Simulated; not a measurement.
**TaRh3: from a guess to a relaxed structure**

Where does this trial cell of TaRh3 go when cell and atoms are let free?

Method: DFT PBE, scalar-relativistic, plane waves, PAW.

## 1. The structure to begin with

It takes space group P6/mmm (No. 191, hexagonal). The conventional cell has a = 4.318 Å, b = 4.318 Å, c = 3.856 Å, α = 90.00°, β = 90.00°, γ = 120.00°. Around Ta (site symmetry 6/mmm) lie 12 Rh at 2.89 Å. Around Rh (site symmetry mmm) lie 4 Rh at 2.16 Å.

Structure file:

```
CELL_PARAMETERS angstrom
4.31775 0.00000 0.00000
-2.15888 3.73928 0.00000
0.00000 0.00000 3.85622
ATOMIC_POSITIONS crystal
Ta 0.00000 0.00000 0.00000
Rh 0.50000 0.00000 0.50000
Rh 0.00000 0.50000 0.50000
Rh 0.50000 0.50000 0.50000
```

Recipe of the guess: random cell by space group and Wyckoff sites (P6/mmm, No. 191). Its size is a rough estimate.

## 2. A first look at the guess

input.yaml reads:

```yaml
crystal:
  lattice:
    - [4.31775085, 0.0, 0.0]
    - [-2.15887542, 3.73928192, 0.0]
    - [0.0, 0.0, 3.8562228]
  atoms:
    - { symbol: Ta, position: [0.0, 0.0, 0.0] }
    - { symbol: Rh, position: [0.5, 0.0, 0.5] }
    - { symbol: Rh, position: [0.0, 0.5, 0.5] }
    - { symbol: Rh, position: [0.5, 0.5, 0.5] }
basis:
  ecutwfc: 420
kpoints:
  mp_grid: { grid: [6, 6, 4] }
hamiltonian:
  xc: pbe
scf:
  occupations: { method: gaussian, width: 0.1 }
  lower_state_search: "off"
output:
  forces: true
  stress: true
  eigenvalues: true
```

Started as:

```
> dft run input.yaml --threads 1 --pin off --max-ram 2560MiB --backend cpu --events-out ev --progress --plain --runs-dir out
```

The program printed, shortened:

```text
[...]
SCF converged after 7 iterations
Free energy (F): -29132.353838 eV
[...]
E sigma→0 (E₀):  -29132.340502 eV
Entropy (-TS):   -0.026672 eV (-6.668 meV/atom)
Fermi energy:    20.750008 eV
[...]
--- Forces (eV/Å), atoms counted from 1 ---
  atom   1  Ta     0.00000000     0.00000000     0.00000000
  atom   2  Rh     0.00000000     0.00000000    -0.00000000
  atom   3  Rh     0.00000000     0.00000000     0.00000000
  atom   4  Rh     0.00000000     0.00000000    -0.00000000
[...]
--- Stress (GPa, compression-positive) ---
      116.094956      -0.000000      -0.000000
       -0.000000     116.094956      -0.000000
        0.000000      -0.000000      -9.461216
  P = ⅓ Tr σ = 74.2429 GPa (742.429 kbar)
--- Band table (eV; the first three rows and the last of 21) ---
[...]
```

It took 2.9 s on 1 thread of Intel Xeon at 2.70GHz, shared host; peak memory 0.37 GiB.

Read-out: pressure 74.2 GPa, largest force 0.00 eV/Å, gap on this mesh none (metal). A guess like this is first relaxed loosely on the coarse mesh.

## 3. Coarse relaxation

input.yaml: that of step 2 with these lines changed.

```diff
@@ -23 +23,6 @@
   eigenvalues: true
+relax:
+  adjacent_minimum: "off"
+  f_tol: 0.04
+  max_steps: 70
+  cell: { stress_tol: 0.4 }
```

Started as:

```
> dft run input.yaml --threads 1 --pin off --max-ram 2560MiB --backend cpu --events-out ev --progress --plain --runs-dir out
```

The program printed:

```text
Warning: RAYON_NUM_THREADS=1 ignored (pool sized by the plan → 1); use --threads N
Engine: dft, x86_64-unknown-linux-gnu
Pseudopotentials: kind: paw
Pseudopotential: Ta, paw, valence charge 13, recommended cutoff 420 eV (normal), Ta.paw
Pseudopotential: Rh, paw, valence charge 17, recommended cutoff 420 eV (normal), Rh.paw
Functional definition: PBE
  parameter kappa = 0.804
  parameter beta = 0.06672455060314922
  exchange = pbe_x(kappa = kappa, mu = beta*pi^2/3)
  correlation = pbe_c(beta = beta)
Crystal: 4 atoms, lattice volume = 62.260 Å³
Basis set: ecut = 420 eV, 1207 PW (Γ), exchange–correlation on 60×60×54 points (8 copies of the dense FFT grid, shifted against one another)
Bands: 39, of which v1, the nominal top of the filled ones, is band 32 counted from 1 (31 counted from 0)
Symmetry: 24 space group operations
Space group: P6/mmm (ITA 191), of the structure as read, at distance tolerance 4.0e-5 Å
k-points: 21 of 144
Non-local potential: Ta, projectors of the file, l = 0: 3, l = 1: 2, l = 2: 2, l = 3: 1
Non-local potential: Rh, projectors of the file, l = 0: 3, l = 1: 2, l = 2: 2, l = 3: 1
PAW form: soft (Blöchl's): semilocal exchange-correlation on the pseudo side does not see the compensation charge
PAW one-centre angular grid: Ta, 590 points (default); XC on 64 Gauss nodes
PAW one-centre angular grid: Rh, 590 points (default); XC on 64 Gauss nodes
Initial density: superposition of atomic densities (neutral atoms: chi_scale 0, normalization atom), corrected by the library's trained network
Initial wavefunctions: pseudopotential atomic-orbital guess
Functional: x = pbe(κ = 0.804, μ = 0.2195149727645171), c = pbe(β = 0.06672455060314922)
SCF iter   1: F=—  HF=-29132.375731 eV  |F-HF|=—  |Δ(HF+E_count)|=         —  Δρ=1.37e-2  dr2=8.59e-2  ethr=1.77e-3  ⟨swp⟩=5.4  Hψ=2995  notcnv=0
preconditioner: auto → Kerker (q_TF=auto, 2.741 Å⁻¹)  [metal: Δε(μ)=0.015 eV  Ē_g=5.984 eV  σ=0.100 eV  W_gap=0.09  n_scr=20 (ndim 8)  ℏωp=26.6 eV  f_vac=0.000  D(μ)=5.16/eV (n_scr^D=70)]
SCF iter   2: F=—  HF=-29132.360626 eV  |F-HF|=—  |Δ(HF+E_count)|=   1.51e-2  Δρ=6.78e-3  dr2=2.45e-2  ethr=1.34e-4  ⟨swp⟩=1.0  Hψ=987  notcnv=0
SCF iter   3: F=—  HF=-29132.353903 eV  |F-HF|=—  |Δ(HF+E_count)|=   6.72e-3  Δρ=9.33e-4  dr2=6.59e-4  ethr=3.83e-5  ⟨swp⟩=1.8  Hψ=848  notcnv=0
SCF iter   4: F=—  HF=-29132.353856 eV  |F-HF|=—  |Δ(HF+E_count)|=   4.61e-5  Δρ=2.10e-4  dr2=2.41e-5  ethr=1.03e-6  ⟨swp⟩=2.0  Hψ=998  notcnv=0
SCF iter   5: F=—  HF=-29132.353838 eV  |F-HF|=—  |Δ(HF+E_count)|=   1.82e-5  Δρ=7.60e-5  dr2=2.84e-6  ethr=3.76e-8  ⟨swp⟩=2.0  Hψ=1121  notcnv=0
SCF iter   6: F=—  HF=-29132.353838 eV  |F-HF|=—  |Δ(HF+E_count)|=   3.31e-7  Δρ=2.03e-5  dr2=1.70e-7  ethr=4.43e-9  ⟨swp⟩=2.1  Hψ=1048  notcnv=0
SCF iter   7: F=-29132.353838 eV  HF=-29132.353838 eV  |F-HF|=1.91e-8  |Δ(HF+E_count)|=   2.38e-8  Δρ=4.88e-6  dr2=3.24e-8  ethr=1.56e-10  ⟨swp⟩=7.1  Hψ=2866  notcnv=0
SCF 1 converged in 7 iterations: F = -29132.353838 eV  dr2 = 3.24e-8
relax step   1: F+E_penalty+E_count = -29132.35383793 eV  Δ(F+E_penalty+E_count) = +0.000e0 eV  max|allowed force component| = 4.290e-28 eV/Å  Δτ_max = 0.0000 Å  P = +74.243 GPa  Ω = 62.260 Å³  (7 SCF iters, dr2 threshold 1.00e-7 eV, accepted)
Crystal: 4 atoms, lattice volume = 68.018 Å³
Basis set: ecut = 420 eV, 1315 PW (Γ), exchange–correlation on 60×60×54 points (8 copies of the dense FFT grid, shifted against one another)
Initial density: handed on by an earlier stage of this run
Initial wavefunctions: those handed on with the density
iter 1 solved again at ethr=1.45e-3 eV; its pass at ethr=3.10e-3 eV (dr2=9.26e-1 eV) is discarded
SCF iter   1: F=—  HF=-29135.717058 eV  |F-HF|=—  |Δ(HF+E_count)|=         —  Δρ=2.22e-2  dr2=9.35e-1  ethr=1.45e-3  ⟨swp⟩=1.0  Hψ=4086  notcnv=0
preconditioner: auto → Kerker (q_TF=auto, 2.701 Å⁻¹)  [metal: Δε(μ)=0.035 eV  Ē_g=5.291 eV  σ=0.100 eV  W_gap=0.19  n_scr=20 (ndim 8)  ℏωp=25.5 eV  f_vac=0.000  D(μ)=6.23/eV (n_scr^D=70)]
SCF iter   2: F=—  HF=-29135.662230 eV  |F-HF|=—  |Δ(HF+E_count)|=   5.48e-2  Δρ=1.13e-2  dr2=2.57e-1  ethr=1.45e-3  ⟨swp⟩=1.0  Hψ=819  notcnv=0
SCF iter   3: F=—  HF=-29135.638833 eV  |F-HF|=—  |Δ(HF+E_count)|=   2.34e-2  Δρ=1.67e-3  dr2=3.89e-3  ethr=4.01e-4  ⟨swp⟩=1.2  Hψ=828  notcnv=0
SCF iter   4: F=—  HF=-29135.638510 eV  |F-HF|=—  |Δ(HF+E_count)|=   3.23e-4  Δρ=4.13e-4  dr2=1.73e-4  ethr=6.08e-6  ⟨swp⟩=2.0  Hψ=936  notcnv=0
SCF iter   5: F=—  HF=-29135.638480 eV  |F-HF|=—  |Δ(HF+E_count)|=   3.00e-5  Δρ=9.74e-5  dr2=1.06e-5  ethr=2.70e-7  ⟨swp⟩=2.0  Hψ=1053  notcnv=0
SCF iter   6: F=—  HF=-29135.638478 eV  |F-HF|=—  |Δ(HF+E_count)|=   2.06e-6  Δρ=4.30e-5  dr2=1.67e-6  ethr=1.65e-8  ⟨swp⟩=2.0  Hψ=1124  notcnv=0
SCF iter   7: F=-29135.638478 eV  HF=-29135.638478 eV  |F-HF|=6.49e-8  |Δ(HF+E_count)|=   3.11e-7  Δρ=1.97e-5  dr2=1.46e-7  ethr=6.25e-10  ⟨swp⟩=5.1  Hψ=3042  notcnv=0
the search or the solves at the SCF's close seem to have found levels that the self-consistency loop had missed (the run counts 1). By its estimate they hold under 1e-12 electrons; where the run keeps them, the occupations were computed again with them
SCF 2 converged in 7 iterations: F = -29135.638478 eV  dr2 = 1.46e-7
relax step   2: F+E_penalty+E_count = -29135.63847753 eV  Δ(F+E_penalty+E_count) = -3.285e0 eV  max|allowed force component| = 5.469e-29 eV/Å  Δτ_max = 0.0000 Å  P = +31.099 GPa  Ω = 68.018 Å³  energy of the carried Pulay correction = -4.867e-3 eV  (7 SCF iters, dr2 threshold 4.00e-7 eV, accepted)
Crystal: 4 atoms, lattice volume = 69.492 Å³
Basis set: ecut = 420 eV, 1339 PW (Γ), exchange–correlation on 60×60×54 points (8 copies of the dense FFT grid, shifted against one another)
iter 1 solved again at ethr=4.34e-5 eV; its pass at ethr=3.10e-3 eV (dr2=2.78e-2 eV) is discarded
SCF iter   1: F=—  HF=-29137.371700 eV  |F-HF|=—  |Δ(HF+E_count)|=         —  Δρ=7.58e-3  dr2=2.76e-2  ethr=4.34e-5  ⟨swp⟩=1.0  Hψ=4033  notcnv=0
preconditioner: auto → Kerker (q_TF=auto, 2.691 Å⁻¹)  [metal: Δε(μ)=0.010 eV  Ē_g=4.841 eV  σ=0.100 eV  W_gap=0.05  n_scr=26 (ndim 8)  ℏωp=25.2 eV  f_vac=0.000  D(μ)=6.43/eV (n_scr^D=82)]
SCF iter   2: F=—  HF=-29137.369855 eV  |F-HF|=—  |Δ(HF+E_count)|=   1.85e-3  Δρ=3.76e-3  dr2=7.18e-3  ethr=4.31e-5  ⟨swp⟩=1.0  Hψ=820  notcnv=0
SCF iter   3: F=—  HF=-29137.370385 eV  |F-HF|=—  |Δ(HF+E_count)|=   5.30e-4  Δρ=9.09e-4  dr2=4.01e-4  ethr=1.12e-5  ⟨swp⟩=2.2  Hψ=1092  notcnv=0
SCF iter   4: F=—  HF=-29137.370452 eV  |F-HF|=—  |Δ(HF+E_count)|=   6.68e-5  Δρ=2.37e-4  dr2=4.87e-5  ethr=6.27e-7  ⟨swp⟩=1.6  Hψ=909  notcnv=0
SCF iter   5: F=—  HF=-29137.370468 eV  |F-HF|=—  |Δ(HF+E_count)|=   1.54e-5  Δρ=4.89e-5  dr2=3.98e-6  ethr=7.61e-8  ⟨swp⟩=2.1  Hψ=1050  notcnv=0
SCF iter   6: F=-29137.370467 eV  HF=-29137.370467 eV  |F-HF|=1.37e-7  |Δ(HF+E_count)|=   7.23e-7  Δρ=2.02e-5  dr2=3.98e-7  ethr=6.25e-10  ⟨swp⟩=3.3  Hψ=2991  notcnv=0
SCF 3 converged in 6 iterations: F = -29137.370467 eV  dr2 = 3.98e-7
relax step   3: F+E_penalty+E_count = -29137.37046676 eV  Δ(F+E_penalty+E_count) = -1.732e0 eV  max|allowed force component| = 2.735e-29 eV/Å  Δτ_max = 0.0000 Å  P = +12.842 GPa  Ω = 69.492 Å³  energy of the carried Pulay correction = -6.262e-3 eV  (6 SCF iters, dr2 threshold 4.00e-7 eV, accepted)
[... from here on, the SCF cycles and remarks between the steps are left out ...]
relax step   4: F+E_penalty+E_count = -29138.31022814 eV  Δ(F+E_penalty+E_count) = -9.398e-1 eV  max|allowed force component| = 3.576e-29 eV/Å  Δτ_max = 0.0000 Å  P = +4.545 GPa  Ω = 69.137 Å³  energy of the carried Pulay correction = -6.205e-3 eV  (7 SCF iters, dr2 threshold 4.00e-7 eV, accepted)
relax step   5: F+E_penalty+E_count = -29139.08906092 eV  Δ(F+E_penalty+E_count) = -7.788e-1 eV  max|allowed force component| = 1.186e-28 eV/Å  Δτ_max = 0.0000 Å  P = +0.562 GPa  Ω = 67.633 Å³  energy of the carried Pulay correction = -5.224e-3 eV  (7 SCF iters, dr2 threshold 4.00e-7 eV, accepted)
relax step   6: F+E_penalty+E_count = -29140.06662096 eV  Δ(F+E_penalty+E_count) = -9.776e-1 eV  max|allowed force component| = 6.679e-29 eV/Å  Δτ_max = 0.0000 Å  P = -1.553 GPa  Ω = 65.441 Å³  energy of the carried Pulay correction = -3.641e-3 eV  (7 SCF iters, dr2 threshold 4.00e-7 eV, accepted)
relax step   7: F+E_penalty+E_count = -29140.85765195 eV  Δ(F+E_penalty+E_count) = -7.910e-1 eV  max|allowed force component| = 8.940e-30 eV/Å  Δτ_max = 0.0000 Å  P = -0.420 GPa  Ω = 62.876 Å³  energy of the carried Pulay correction = -1.669e-3 eV  (6 SCF iters, dr2 threshold 4.00e-7 eV, accepted)
relax step   8: F+E_penalty+E_count = -29141.18851964 eV  Δ(F+E_penalty+E_count) = -3.309e-1 eV  max|allowed force component| = 3.576e-29 eV/Å  Δτ_max = 0.0000 Å  P = +4.763 GPa  Ω = 60.190 Å³  energy of the carried Pulay correction = +5.025e-4 eV  (7 SCF iters, dr2 threshold 4.00e-7 eV, accepted)
relax step   9: F+E_penalty+E_count = -29141.19491453 eV  Δ(F+E_penalty+E_count) = -6.395e-3 eV  max|allowed force component| = 1.272e-29 eV/Å  Δτ_max = 0.0000 Å  P = -3.194 GPa  Ω = 61.862 Å³  energy of the carried Pulay correction = -9.955e-4 eV  (6 SCF iters, dr2 threshold 4.00e-7 eV, accepted)
relax step  10: F+E_penalty+E_count = -29141.20359170 eV  Δ(F+E_penalty+E_count) = -8.677e-3 eV  max|allowed force component| = 2.025e-29 eV/Å  Δτ_max = 0.0000 Å  P = -0.080 GPa  Ω = 61.190 Å³  energy of the carried Pulay correction = -3.967e-4 eV  (6 SCF iters, dr2 threshold 4.00e-7 eV, accepted)
relax step  11: F+E_penalty+E_count = -29141.32589987 eV  Δ(F+E_penalty+E_count) = -1.223e-1 eV  max|allowed force component| = 3.787e-29 eV/Å  Δτ_max = 0.0000 Å  P = +2.913 GPa  Ω = 61.190 Å³  stress off target by 4.35e0 GPa  SCF on the basis re-selected at this cell (its energy is not comparable with the rows above)  (6 SCF iters)
relax step  12: F+E_penalty+E_count = -29141.33645821 eV  Δ(F+E_penalty+E_count) = -1.056e-2 eV  max|allowed force component| = 3.471e-29 eV/Å  Δτ_max = 0.0000 Å  P = +0.484 GPa  Ω = 61.750 Å³  energy of the carried Pulay correction = -3.773e-4 eV  (6 SCF iters, dr2 threshold 4.00e-7 eV, accepted)
relax step  13: F+E_penalty+E_count = -29141.33672651 eV  Δ(F+E_penalty+E_count) = -2.683e-4 eV  max|allowed force component| = 4.049e-29 eV/Å  Δτ_max = 0.0000 Å  P = +0.040 GPa  Ω = 61.856 Å³  energy of the carried Pulay correction = -4.491e-4 eV  (6 SCF iters, dr2 threshold 4.00e-7 eV, accepted)
iter 1 solved again at ethr=1.05e-7 eV; its pass at ethr=3.10e-3 eV (dr2=6.70e-5 eV) is discarded
SCF iter   1: F=—  HF=-29141.337005 eV  |F-HF|=—  |Δ(HF+E_count)|=         —  Δρ=2.91e-4  dr2=1.19e-6  ethr=1.05e-7  ⟨swp⟩=3.1  Hψ=4659  notcnv=0
preconditioner: auto → Kerker (q_TF=auto, 2.744 Å⁻¹)  [metal: Δε(μ)=0.028 eV  Ē_g=5.205 eV  σ=0.100 eV  W_gap=0.16  n_scr=26 (ndim 8)  ℏωp=26.7 eV  f_vac=0.000  D(μ)=3.87/eV (n_scr^D=32)]
SCF iter   2: F=—  HF=-29141.337109 eV  |F-HF|=—  |Δ(HF+E_count)|=   1.04e-4  Δρ=1.48e-4  dr2=3.01e-7  ethr=1.86e-9  ⟨swp⟩=2.3  Hψ=1227  notcnv=0
iter 3 did not close the SCF: its close was put off for the readings that it lacked (scf_convergence_deferred on its scf_iter line)
SCF iter   3: F=-29141.337143 eV  HF=-29141.337143 eV  |F-HF|=6.52e-9  |Δ(HF+E_count)|=   3.41e-5  Δρ=2.33e-6  dr2=3.11e-10  ethr=4.71e-10  ⟨swp⟩=1.0  Hψ=819  notcnv=0
iter 4 did not close the SCF: its close was put off for the readings that it lacked (scf_convergence_deferred on its scf_iter line)
SCF iter   4: F=-29141.337143 eV  HF=-29141.337143 eV  |F-HF|=7.28e-12  |Δ(HF+E_count)|=   6.79e-9  Δρ=3.19e-7  dr2=3.11e-11  ethr=1.00e-12  ⟨swp⟩=2.0  Hψ=1477  notcnv=0
iter 5 did not close the SCF: its close was put off for the readings that it lacked (scf_convergence_deferred on its scf_iter line)
SCF iter   5: F=-29141.337143 eV  HF=-29141.337143 eV  |F-HF|=1.09e-11  |Δ(HF+E_count)|=  7.28e-12  Δρ=8.29e-8  dr2=2.70e-12  ethr=1.00e-12  ⟨swp⟩=1.0  Hψ=819  notcnv=0
iter 6 did not close the SCF: its close was put off for the readings that it lacked (scf_convergence_deferred on its scf_iter line)
SCF iter   6: F=-29141.337143 eV  HF=-29141.337143 eV  |F-HF|=1.46e-11  |Δ(HF+E_count)|=  7.28e-12  Δρ=2.60e-8  dr2=2.14e-13  ethr=1.00e-12  ⟨swp⟩=1.0  Hψ=819  notcnv=0
SCF iter   7: F=-29141.337143 eV  HF=-29141.337143 eV  |F-HF|=1.09e-11  |Δ(HF+E_count)|=  1.46e-11  Δρ=6.90e-9  dr2=2.82e-14  ethr=1.00e-12  ⟨swp⟩=1.0  Hψ=1722  notcnv=0
SCF 14 converged in 7 iterations: F = -29141.337143 eV  dr2 = 2.82e-14
relax step  14: F+E_penalty+E_count = -29141.33714302 eV  Δ(F+E_penalty+E_count) = -4.165e-4 eV  max|allowed force component| = 3.261e-29 eV/Å  Δτ_max = 0.0000 Å  P = +0.038 GPa  Ω = 61.856 Å³  stress off target by 6.39e-2 GPa  SCF on the basis re-selected at this cell (its energy is not comparable with the rows above)  (7 SCF iters)
basis re-selected at this cell: Δ(F+E_penalty+E_count) = -4.165e-4 eV, ΔP = -0.001 GPa vs the last step (what re-selecting the basis moved, of the pressure what is left beyond the Pulay correction that the steps carried, after the strain that the cell walked since its last selection, with what the two solves' SCF thresholds leave and, on support functions, any second-order correction that the steps lacked; it is no measure of the basis error at this ecutwfc). This SCF's stress stands 6.39e-2 GPa from its target on what of the cell is left free (relax.cell.stress_tol is 4.00e-1 GPa) and its largest allowed force component is 3.26e-29 eV/Å (relax.f_tol is 4.00e-2 eV/Å): within both
SCF converged after 7 iterations
Free energy (F): -29141.337143 eV
Harris-Foulkes:  -29141.337143 eV  (|F-HF|=1.09e-11)
Internal energy: -29141.317794 eV  (E = F + TS)
E sigma→0 (E₀):  -29141.327468 eV
Entropy (-TS):   -0.019349 eV (-4.837 meV/atom)
Fermi energy:    20.094969 eV
--- Per-component energies (eV) ---
  E_band       = -442.573317
  E_kinetic    = 2084.530445
  E_local      = -5816.032822  (includes V_loc(G=0)·N_el)
  E_nonlocal   = 1079.559820
  E_hartree    = 2087.782806
  E_xc         = -883.669333
  E_vxc        = -1039.090177  (∫ρ·V_xc dr)
  E_paw        = -19157.730313  (= ΣΔE_a)
  E_vpaw       = -927.109014  (= ΣTr[D̂ρ^β])
  E_aug_tail   = 0.002819  (compensation charges beyond the density's cutoff)
  E_ewald      = -8535.761216
  E_smearing   = -0.019349  (= −TS)
  E_closure    = 0.000000  (closes the sum)
  Σ components = -29141.337143   (vs F -29141.337143, Δ=0.00e0)
--- Forces (eV/Å), atoms counted from 1 ---
  atom   1  Ta     0.00000000     0.00000000     0.00000000
  atom   2  Rh    -0.00000000     0.00000000     0.00000000
  atom   3  Rh     0.00000000     0.00000000     0.00000000
  atom   4  Rh     0.00000000    -0.00000000     0.00000000
  max |Σ_I F_I| component: 1.63e-29 eV/Å
--- Stress (GPa, compression-positive) ---
        0.063931      -0.000000      -0.000000
       -0.000000       0.063931      -0.000000
       -0.000000      -0.000000      -0.012919
  P = ⅓ Tr σ = 0.0383 GPa (0.383 kbar)
--- Band table (eV; the first three rows and the last of 21) ---
  k-point 0: bands = ["-58.1891", "-58.0891", "-58.0891", "-48.0959", "-26.5444", "-26.2947", "-26.2947", "-25.8955", "-25.7576", "-25.7510", "-25.7510", "-25.6748", "-25.6748", "-14.5898", "-14.5898", "-13.8934", "12.3651", "14.2840", "14.9502", "14.9502", "15.2483", "16.6592", "16.6592", "18.1628", "18.4447", "18.4447", "18.6530", "18.6530", "18.6884", "20.3112", "20.7621", "20.7621", "21.3747", "21.3747", "21.4671", "21.8715", "23.1254", "23.1254", "24.7714"]
  k-point 1: bands = ["-58.1711", "-58.0719", "-58.0719", "-48.0462", "-26.5211", "-26.2716", "-26.2716", "-25.9496", "-25.8794", "-25.8548", "-25.8548", "-25.7363", "-25.7363", "-14.5680", "-14.5222", "-14.5222", "13.9409", "14.8587", "15.5618", "15.5618", "16.0722", "16.6452", "16.9577", "16.9577", "18.2792", "18.2792", "19.0967", "19.0967", "19.2978", "19.2978", "19.3965", "20.1017", "20.1017", "21.1935", "21.9163", "22.6143", "22.6143", "24.3397", "27.6085"]
  k-point 2: bands = ["-58.1530", "-58.0546", "-58.0546", "-47.9963", "-26.4977", "-26.2484", "-26.2484", "-26.1374", "-26.0314", "-26.0314", "-25.8634", "-25.7217", "-25.7217", "-15.1883", "-14.4535", "-14.4535", "14.8827", "15.1028", "15.9329", "15.9329", "16.1733", "16.1733", "16.1984", "17.8367", "17.8367", "17.9591", "18.6302", "19.4654", "19.4654", "19.5402", "19.5402", "20.6088", "20.6088", "21.9616", "21.9861", "21.9861", "24.2326", "26.4427", "26.6955"]
  k-point 20: bands = ["-58.1040", "-58.1040", "-58.0546", "-47.9963", "-26.2103", "-26.2103", "-26.1619", "-26.0859", "-26.0859", "-26.0312", "-25.9626", "-25.9626", "-25.8155", "-15.1772", "-14.4472", "-14.4472", "15.0536", "15.3933", "15.3933", "15.7488", "15.7488", "16.9206", "17.0679", "17.0679", "17.2267", "17.2267", "18.6326", "18.8739", "19.5145", "19.5145", "21.1165", "21.8521", "21.8521", "22.1907", "22.1907", "23.6900", "23.9003", "24.9849", "24.9849"]
--- Relaxed structure (12 steps of the walk, 12 accepted, 2 SCFs on fresh bases) ---
  F+E_penalty+E_count = -29141.33714302 eV   max|allowed force component| = 3.261e-29 eV/Å   (the final SCF, on the basis selected at the relaxed cell)
  cell:  # Å, volume = 61.8560 Å³
    - [5.142577767326565, -3.4382120695278186e-9, 1.888301207604369e-33]
    - [-2.5712888806857035, 4.453602989160971, 8.72868082843412e-34]
    - [1.374151852871381e-33, 1.8738434357337013e-33, 2.7007823901192602]
  atoms:
    - { symbol: Ta, position: [-8.43353320737755e-34, 8.014203702119323e-35, 5.5497211874681126e-36] }
    - { symbol: Rh, position: [0.5, -2.103738750328931e-34, 0.5] }
    - { symbol: Rh, position: [-2.7755575615628914e-17, 0.5, 0.5] }
    - { symbol: Rh, position: [0.49999999999999994, 0.5, 0.5] }
```

It took 49 s on 1 thread of Intel Xeon at 2.70GHz, shared host; peak memory 0.4 GiB.

Relaxation path:

| step | E - E(step 1) (eV/cell) | largest force component (eV/Å) | pressure (GPa) | volume (Å³) |
| --- | --- | --- | --- | --- |
| 1 | 0.0000 | 0.0000 | 74.24 | 62.26 |
| 2 | -3.2846 | 0.0000 | 31.10 | 68.02 |
| 3 | -5.0166 | 0.0000 | 12.84 | 69.49 |
| 4 | -5.9564 | 0.0000 | 4.55 | 69.14 |
| 5 | -6.7352 | 0.0000 | 0.56 | 67.63 |
| 6 | -7.7128 | 0.0000 | -1.55 | 65.44 |
| 7 | -8.5038 | 0.0000 | -0.42 | 62.88 |
| 8 | -8.8347 | 0.0000 | 4.76 | 60.19 |
| 9 | -8.8411 | 0.0000 | -3.19 | 61.86 |
| 10 | -8.8498 | 0.0000 | -0.08 | 61.19 |
| 11 | -8.9721 | 0.0000 | 2.91 | 61.19 |
| 12 | -8.9826 | 0.0000 | 0.48 | 61.75 |
| 13 | -8.9829 | 0.0000 | 0.04 | 61.86 |
| 14 | -8.9833 | 0.0000 | 0.04 | 61.86 |

Step 1 is the start. Steps 11, 14 each repeat the geometry before them on a plane-wave basis chosen anew, so the energy can jump there without any move.

|  | before | after | change |
| --- | --- | --- | --- |
| a (Å) | 4.318 | 5.143 | +19.1 % |
| b (Å) | 4.318 | 5.143 | +19.1 % |
| c (Å) | 3.856 | 2.701 | -30.0 % |
| volume (Å³/atom) | 15.56 | 15.46 | -0.6 % |
| shortest distance (Å) | 2.159 | 2.571 | +19.1 % |
| space group (0.01 Å) | P6/mmm | P6/mmm | same |

The run keeps the 24 symmetry operations of the start, so it could not have lowered the symmetry.

(Continued in part 2 of 4.)
